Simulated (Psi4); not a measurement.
# C2H2BF+ (SMILES [CH+]=[C]BF): UHSE03/jun-cc-pV(D+d)Z, part 2 of 2

Psi4 1.11.

**3. Energy and one-electron properties at UHSE03/jun-cc-pV(D+d)Z (IEF-PCM dichloromethane)**

c2h2bf.py reads:

```python
import psi4

psi4.set_memory(1600000000)
psi4.set_num_threads(1)
psi4.set_output_file('psi4.out', False)

geom = psi4.geometry("""
1 2
C     -0.487740     0.880300    -1.230320
C     -0.112030     0.212570    -0.284970
B      0.331970    -0.634170     0.866950
F      0.028170    -1.802160     1.248600
H     -0.908920     1.338300    -2.097670
H      1.148550     0.005160     1.497400
units angstrom
symmetry c1
no_reorient
no_com
""")

psi4.set_options({
    'basis': 'jun-cc-pV(D+d)Z',
    'reference': 'uks',
    'scf_type': 'pk',
    'pcm': True,
})
psi4.pcm_helper("""
  Units = Angstrom
  Medium {
    SolverType = IEFPCM
    Solvent = Methylenechloride
  }
  Cavity {
    Type = GePol
    RadiiSet = UFF
    Scaling = False
    Area = 0.3
    Mode = Implicit
  }
""")

e_tot, wfn = psi4.energy('hse03', molecule=geom, return_wfn=True)
psi4.oeprop(wfn, 'LOWDIN_CHARGES', 'ESP_AT_NUCLEI', 'MULLIKEN_CHARGES', 'WIBERG_LOWDIN_INDICES')
print(f'total energy {e_tot:.8f} hartree = {e_tot * 27.211386:.5f} eV')
```

Command:

```
$ python c2h2bf.py
```

psi4.out:

```text
Psi4 1.11 release

  PCM or DDX continuum solvation does not make use of molecular symmetry: further calculations in C1 point group.

   => Loading Basis Set <=

    Name: JUN-CC-PV(D+D)Z
    Role: ORBITAL
    Keyword: BASIS

         ---------------------------------------------------------
                                   SCF
                              UKS Reference
                        1 Threads,   1525 MiB Core
         ---------------------------------------------------------

  ==> Geometry <==

    Molecular point group: c1
    Full point group: C1

    Geometry (in Angstrom), charge = 1, multiplicity = 2:

       Center              X                  Y                   Z               Mass
    ------------   -----------------  -----------------  -----------------  -----------------
         C           -0.487740000000     0.880300000000    -1.230320000000    12.000000000000
         C           -0.112030000000     0.212570000000    -0.284970000000    12.000000000000
         B            0.331970000000    -0.634170000000     0.866950000000    11.009305360000
         F            0.028170000000    -1.802160000000     1.248600000000    18.998403162730
         H           -0.908920000000     1.338300000000    -2.097670000000     1.007825032230
         H            1.148550000000     0.005160000000     1.497400000000     1.007825032230

  Running in c1 symmetry.

  Rotational constants: A =      1.84939  B =      0.12147  C =      0.11398 [cm^-1]
  Rotational constants: A =  55443.37248  B =   3641.48534  C =   3417.06492 [MHz]
  Nuclear repulsion =   82.962162578352419

  Charge       = 1
  Multiplicity = 2
  Electrons    = 27
  Nalpha       = 14
  Nbeta        = 13

  ==> Algorithm <==

  SCF Algorithm Type is PK.
  DIIS enabled.
  MOM disabled.
  Fractional occupation disabled.
  Guess Type is SAD.
  Energy threshold   = 1.00e-06
  Density threshold  = 1.00e-06
  Integral threshold = 1.00e-12

  ==> Primary Basis <==

  Basis Set: JUN-CC-PV(D+D)Z
    Blend: JUN-CC-PV(D+D)Z
    Number of shells: 38
    Number of basis functions: 82
    Number of Cartesian functions: 86
    Spherical Harmonics?: true
    Max angular momentum: 2

  ==> DFT Potential <==

   => LibXC <=

    Version 7.1.2

   => Composite Functional: HSE03 <=

    HSE03 Hyb-GGA Exchange-Correlation Functional

    Deriv               =              1
    GGA                 =           TRUE
    Meta                =          FALSE

    Exchange Hybrid     =           TRUE
    MP2 Hybrid          =          FALSE

   => Exchange Functionals <=

    1.0000   short-range part of the PBE (default w=0 gives PBEh) [omega = 0.1061]
    -0.2500   short-range part of the PBE (default w=0 gives PBEh) [omega = 0.1061]

   => Exact (HF) Exchange <=

    -0.2500            HF,LR [omega = 0.1061]
    0.2500               HF

   => Correlation Functionals <=

    1.0000   Perdew, Burke & Ernzerhof

   => LibXC Density Thresholds  <==

    XC_HYB_GGA_XC_HSE03:  1.00E-15

   => Molecular Quadrature <=

    Radial Scheme          =       TREUTLER
    Pruning Scheme         =           NONE
    Nuclear Scheme         =       TREUTLER

    Blocking Scheme        =         OCTREE
    BS radius alpha        =              1
    Pruning alpha          =              1
    Radial Points          =             75
    Spherical Points       =            302
    Total Points           =         131836
    Total Blocks           =           1035
    Max Points             =            256
    Max Functions          =             82
    Weights Tolerance      =       1.00E-15

  **PSI4:PCMSOLVER Interface Active**

-----------------------------------------------------------------------
   PCMSolver: An Open Source API for the Polarizable Continuum Model
                   PCMSolver undefined+0c386ac

 Source repository:
 Documentation:
 PCMSolver initialized on: Tuesday, 08 December 2026 06:42 PM
-----------------------------------------------------------------------

~~~~~~~~~~ PCMSolver ~~~~~~~~~~
Using CODATA 2010 set of constants.
Input parsing done API-side
========== Cavity
Atomic radii set:
Cavity type: GePol
Average tesserae area = 0.3 Ang^2
Solvent probe radius = 2.27 Ang
Number of spheres = 6 [initial = 6; added = 0]
Number of finite elements = 438 (2 pruned)
Number of irreducible finite elements = 438
============ Spheres list (in Angstrom)
 Sphere   on   Radius   Alpha       X            Y            Z
-------- ---- -------- ------- -----------  -----------  -----------
   1      C    1.9255   1.00     -0.487740     0.880300     -1.230320
   2      C    1.9255   1.00     -0.112030     0.212570     -0.284970
   3      B    2.0415   1.00     0.331970     -0.634170     0.866950
   4      F    1.6820   1.00     0.028170     -1.802160     1.248600
   5      H    1.4430   1.00     -0.908920     1.338300     -2.097670
   6      H    1.4430   1.00     1.148550     0.005160     1.497400
========== Static solver
Solver Type: IEFPCM, isotropic
PCM matrix hermitivitized
============ Medium
Medium initialized from solvent built-in data.
Solvent name:          Methylenechloride
Static  permittivity = 8.93
Optical permittivity = 2.02
Solvent radius =       2.27 Ang
.... Inside
Green's function type: vacuum
.... Outside
Green's function type: uniform dielectric
Permittivity = 8.93

  ==> Integral Setup <==

  Using in-core PK algorithm.
   Calculation information:
      Number of atoms:                   6
      Number of AO shells:              38
      Number of primitives:            106
      Number of atomic orbitals:        86
      Number of basis functions:        82

      Integral cutoff                 1.00e-12
      Number of threads:                 1

  Performing in-core PK
  Using 17375718 doubles for integral storage.
  We computed 267215 shell quartets total.
  Whereas there are 274911 unique shell quartets.

  Computing range-separated integrals for PK
  We computed 267215 wK shell quartets total.
  Whereas there are 274911 wK unique shell quartets.

  ==> DiskJK: Disk-Based J/K Matrices <==

    J tasked:                  Yes
    K tasked:                  Yes
    wK tasked:                 Yes
    Omega:               1.061E-01
    Memory [MiB]:              859
    Schwarz Cutoff:          1E-12

  Cached 100.0% of DFT collocation blocks in 0.279 [GiB].

  Minimum eigenvalue in the overlap matrix is 2.1192465375E-04.
  Reciprocal condition number of the overlap matrix is 3.1018788218E-05.
    Using symmetric orthogonalization.

  ==> Pre-Iterations <==

  SCF Guess: Superposition of Atomic Densities via on-the-fly atomic UHF (no occupation information).

   -------------------------
    Irrep   Nso     Nmo
   -------------------------
     A         82      82
   -------------------------
    Total      82      82
   -------------------------

  ==> Iterations <==

                        Total Energy        Delta E     RMS |[F,P]|

   @UKS iter SAD:  -201.38833787235524   -2.01388e+02   0.00000e+00
   @UKS iter   1:  -201.70166010481853   -3.13322e-01   6.25874e-03 ADIIS/DIIS
   @UKS iter   2:  -201.59440188772987    1.07258e-01   7.89306e-03 ADIIS/DIIS
   @UKS iter   3:  -201.86579026097883   -2.71388e-01   1.16613e-03 ADIIS/DIIS
   @UKS iter   4:  -201.86720821503710   -1.41795e-03   1.30636e-03 ADIIS/DIIS
   @UKS iter   5:  -201.87340000325938   -6.19179e-03   4.12545e-04 ADIIS/DIIS
   @UKS iter   6:  -201.87399732140037   -5.97318e-04   2.28788e-04 ADIIS/DIIS
   @UKS iter   7:  -201.87424451816813   -2.47197e-04   1.49512e-04 ADIIS/DIIS
   @UKS iter   8:  -201.87435287932465   -1.08361e-04   2.55433e-05 DIIS
   @UKS iter   9:  -201.87435968780474   -6.80848e-06   1.06288e-05 DIIS
   @UKS iter  10:  -201.87436061153534   -9.23731e-07   1.66407e-06 DIIS
   @UKS iter  11:  -201.87436065980819   -4.82729e-08   7.33110e-07 DIIS
  Energy and wave function converged.

  ==> Post-Iterations <==

   Electrons on quadrature grid:
      Nalpha   =   13.9999948803 ; deviation = -5.120e-06
      Nbeta    =   12.9999932688 ; deviation = -6.731e-06
      Ntotal   =   26.9999881491 ; deviation = -1.185e-05

   @Spin Contamination Metric:   6.450648104E-03
   @S^2 Expected:                7.500000000E-01
   @S^2 Observed:                7.564506481E-01
   @S   Expected:                5.000000000E-01
   @S   Observed:                5.000000000E-01

    Orbital Energies [Eh]
    ---------------------

    Alpha Occupied:

       1A    -24.883491     2A    -10.419521     3A    -10.390233
       4A     -6.953021     5A     -1.348038     6A     -0.942234
       7A     -0.714973     8A     -0.656253     9A     -0.619846
      10A     -0.581424    11A     -0.559764    12A     -0.472268
      13A     -0.441179    14A     -0.427121

    Alpha Virtual:

      15A     -0.171296    16A     -0.131658    17A     -0.014509
      18A     -0.010566    19A      0.002538    20A      0.008620
      21A      0.018313    22A      0.033755    23A      0.059695
      24A      0.067190    25A      0.079814    26A      0.090291
      27A      0.115100    28A      0.118727    29A      0.121228
      30A      0.153163    31A      0.168488    32A      0.176907
      33A      0.182929    34A      0.197124    35A      0.227321
      36A      0.254454    37A      0.360438    38A      0.363541
      39A      0.375964    40A      0.405537    41A      0.483430
      42A      0.518221    43A      0.525370    44A      0.552292
      45A      0.589162    46A      0.622533    47A      0.639974
      48A      0.691296    49A      0.726822    50A      0.735759
      51A      0.808374    52A      0.853264    53A      0.881938
      54A      0.899195    55A      0.981831    56A      1.026361
      57A      1.081685    58A      1.140509    59A      1.166524
      60A      1.252706    61A      1.268723    62A      1.328297
      63A      1.364228    64A      1.383950    65A      1.422604
      66A      1.516101    67A      1.524582    68A      1.557798
      69A      1.574871    70A      1.880222    71A      2.023818
      72A      2.120258    73A      2.153479    74A      2.276162
      75A      2.401569    76A      2.558888    77A      3.097544
      78A      3.488697    79A      3.519780    80A      3.681486
      81A      3.871904    82A      4.115275

    Beta Occupied:

       1A    -24.882631     2A    -10.410149     3A    -10.384298
       4A     -6.952824     5A     -1.345991     6A     -0.903860
       7A     -0.703087     8A     -0.649084     9A     -0.612954
      10A     -0.570303    11A     -0.559255    12A     -0.430049
      13A     -0.423605

    Beta Virtual:

      14A     -0.326008    15A     -0.166172    16A     -0.079980
      17A     -0.010523    18A     -0.006576    19A      0.006057
      20A      0.012388    21A      0.022181    22A      0.035762
      23A      0.069616    24A      0.069921    25A      0.084063
      26A      0.097153    27A      0.119051    28A      0.119221
      29A      0.127302    30A      0.159894    31A      0.170129
      32A      0.183242    33A      0.183778    34A      0.202698
      35A      0.232785    36A      0.260889    37A      0.361771
      38A      0.369079    39A      0.383588    40A      0.410441
      41A      0.489735    42A      0.524660    43A      0.560811
      44A      0.567266    45A      0.594489    46A      0.635432
      47A      0.643900    48A      0.708707    49A      0.729819
      50A      0.742634    51A      0.826387    52A      0.879311
      53A      0.909527    54A      0.915688    55A      0.999674
      56A      1.041548    57A      1.088550    58A      1.143749
      59A      1.189734    60A      1.277234    61A      1.283705
      62A      1.336348    63A      1.367632    64A      1.391310
      65A      1.439079    66A      1.527975    67A      1.532191
      68A      1.569744    69A      1.591773    70A      1.899910
      71A      2.034599    72A      2.137273    73A      2.157697
      74A      2.289199    75A      2.416712    76A      2.569985
      77A      3.108759    78A      3.490120    79A      3.521655
      80A      3.682634    81A      3.874666    82A      4.116928

    Final Occupation by Irrep:
              A
    DOCC [    13 ]
    SOCC [     1 ]
    NA   [    14 ]
    NB   [    13 ]

  @UKS Final Energy:  -201.87436065980819

   => Energetics <=

    Nuclear Repulsion Energy =             82.9621625783524195
    One-Electron Energy =                -432.0476903241517448
    Two-Electron Energy =                 167.3740299979851045
    DFT Exchange-Correlation Energy =     -20.0673839955414905
    Empirical Dispersion Energy =           0.0000000000000000
    VV10 Nonlocal Energy =                  0.0000000000000000
    PCM Polarization Energy =              -0.0954789164524991
    Total Energy =                       -201.8743606598081897

  UHF NO Occupations:
  HONO-2 :   12  A 1.9994875
  HONO-1 :   13  A 1.9979994
  HONO-0 :   14  A 1.0000000
  LUNO+0 :   15  A 0.0020006
  LUNO+1 :   16  A 0.0005125
  LUNO+2 :   17  A 0.0003181
  LUNO+3 :   18  A 0.0003024

Computation Completed

Properties will be evaluated at   0.000000,   0.000000,   0.000000 [a0]

Properties computed using the SCF density matrix

 Multipole Moments:

 ------------------------------------------------------------------------------------
     Multipole            Electronic (a.u.)      Nuclear  (a.u.)        Total (a.u.)
 ------------------------------------------------------------------------------------

 L = 1.  Multiply by 2.5417464519 to convert [e a0] to [Debye]
 Dipole X            :          2.4713527           -2.7318070           -0.2604543
 Dipole Y            :         22.7199263          -21.7122162            1.0077101
 Dipole Z            :        -12.1249028           11.1118542           -1.0130486
 Magnitude           :                                                    1.4524406

 ------------------------------------------------------------------------------------

	total time  =         22 seconds =       0.37 minutes

Properties will be evaluated at   0.000000,   0.000000,   0.000000 [a0]
OEProp: No title given, name of density matrix used for the following properties is 'SCF alpha density'

 Electrostatic potentials at the nuclear coordinates:
 ---------------------------------------------
   Center     Electrostatic Potential (a.u.)
 ---------------------------------------------
    1  C           -14.396173773031
    2  C           -14.430529805717
    3  B           -11.110498217385
    4  F           -26.317567190873
    5  H            -0.712658744527
    6  H            -0.828041557330
 ---------------------------------------------
  Mulliken Charges: (a.u.)
   Center  Symbol    Alpha    Beta     Spin     Total
       1     C     3.21867  2.70983  0.50883  0.07150
       2     C     2.92914  2.59082  0.33832  0.48005
       3     B     2.43496  2.43417  0.00079  0.13087
       4     F     4.50079  4.46894  0.03184  0.03027
       5     H     0.39939  0.42133 -0.02194  0.17928
       6     H     0.51706  0.37491  0.14215  0.10803

   Total alpha = 14.00000, Total beta = 13.00000, Total charge =  1.00000

  Lowdin Charges: (a.u.)
   Center  Symbol    Alpha    Beta     Spin     Total
       1     C     3.06672  2.57774  0.48898  0.35554
       2     C     3.05492  2.74383  0.31110  0.20125
       3     B     2.52182  2.44813  0.07369  0.03005
       4     F     4.45892  4.43870  0.02022  0.10237
       5     H     0.42591  0.42868 -0.00277  0.14540
       6     H     0.47170  0.36291  0.10879  0.16539

  Total alpha = 14.00000, Total beta = 13.00000, Total charge =  1.00000

  Wiberg Bond Indices using Orthogonal Lowdin Orbitals:

  Total Bond Index:
  Irrep: 1 Size: 6 x 6

                 1                   2                   3                   4                   5

    1     0.00000000000000     2.56287923665553     0.30421845352983     0.04577283242274     0.91705851560117
    2     2.56287923665553     0.00000000000000     1.22871266630215     0.14558121713925     0.11798778813400
    3     0.30421845352983     1.22871266630215     0.00000000000000     1.92419918955309     0.01479352060790
    4     0.04577283242274     0.14558121713925     1.92419918955309     0.00000000000000     0.00155144974796
    5     0.91705851560117     0.11798778813400     0.01479352060790     0.00155144974796     0.00000000000000
    6     0.05046284297742     0.16999266432783     0.70743226814678     0.06646254320818     0.00111164310667

                 6

    1     0.05046284297742
    2     0.16999266432783
    3     0.70743226814678
    4     0.06646254320818
    5     0.00111164310667
    6     0.00000000000000

  Alpha Contribution:
  Irrep: 1 Size: 6 x 6

                 1                   2                   3                   4                   5

    1     0.00000000000000     1.49748120536172     0.14227104145405     0.01750570238493     0.46107711972232
    2     1.49748120536172     0.00000000000000     0.58432661926820     0.06290661454925     0.06300021233562
    3     0.14227104145405     0.58432661926820     0.00000000000000     0.96443276815919     0.00740927114210
    4     0.01750570238493     0.06290661454925     0.96443276815919     0.00000000000000     0.00070369586462
    5     0.46107711972232     0.06300021233562     0.00740927114210     0.00070369586462     0.00000000000000
    6     0.01286650879603     0.04925405408774     0.41764537338492     0.03909169452224     0.00036283683987

                 6

    1     0.01286650879603
    2     0.04925405408774
    3     0.41764537338492
    4     0.03909169452224
    5     0.00036283683987
    6     0.00000000000000

  Beta Contribution:
  Irrep: 1 Size: 6 x 6

                 1                   2                   3                   4                   5

    1     0.00000000000000     1.06539803129381     0.16194741207578     0.02826713003781     0.45598139587885
    2     1.06539803129381     0.00000000000000     0.64438604703395     0.08267460259000     0.05498757579838
    3     0.16194741207578     0.64438604703395     0.00000000000000     0.95976642139391     0.00738424946580
    4     0.02826713003781     0.08267460259000     0.95976642139391     0.00000000000000     0.00084775388334
    5     0.45598139587885     0.05498757579838     0.00738424946580     0.00084775388334     0.00000000000000
    6     0.03759633418138     0.12073861024008     0.28978689476186     0.02737084868593     0.00074880626680

                 6

    1     0.03759633418138
    2     0.12073861024008
    3     0.28978689476186
    4     0.02737084868593
    5     0.00074880626680
    6     0.00000000000000

  Atomic Valences:

 #  #
 Irrep: 1
      1:    3.880391881186684
      2:    4.225153572558751
      3:    4.179356098139750
      4:    2.183567232071217
      5:    1.052502917197702
      6:    0.995461961766867
```

The script printed:

```text
total energy -201.87436066 hartree = -5493.28115 eV
```

It took 23 s on 1 thread of Intel Xeon Platinum 8375C at 2.90GHz (Ice Lake), shared host; peak memory 0.65 GiB.

Atomic charges (e):

```csv
atom,Löwdin,Mulliken
C1,+0.356,+0.071
C2,+0.201,+0.480
B3,+0.030,+0.131
F4,+0.102,+0.030
H5,+0.145,+0.179
H6,+0.165,+0.108
```

**4. What came out**

The summary covers parts 1 to 2.

At UHSE03/jun-cc-pV(D+d)Z:

| quantity | value |
| --- | --- |
| gas phase: total energy | -201.78032 Eh |
| gas phase: HOMO energy (highest over α and β) | -16.25 eV |
| gas phase: LUMO energy (lowest over α and β) | -13.80 eV |
| gas phase: ⟨S²⟩ | 0.758 |
| IEF-PCM, dichloromethane: total energy | -201.87436 Eh |
| IEF-PCM, dichloromethane: HOMO energy (highest over α and β) | -11.53 eV |
| IEF-PCM, dichloromethane: LUMO energy (lowest over α and β) | -8.87 eV |
| IEF-PCM, dichloromethane: solvent term in the energy | -250.7 kJ/mol |
| IEF-PCM, dichloromethane: ⟨S²⟩ | 0.756 |
| energy change from gas to solvent at fixed shape | -2.559 eV |

What this shows: The solvent model (IEF-PCM, dichloromethane) lowers the energy by 2.56 eV (−59 kcal/mol) at the same shape. It holds the electrostatic part alone, without cavity or dispersion terms. Mulliken charges (IEF-PCM, dichloromethane) run from +0.03 on F4 to +0.48 on C2.
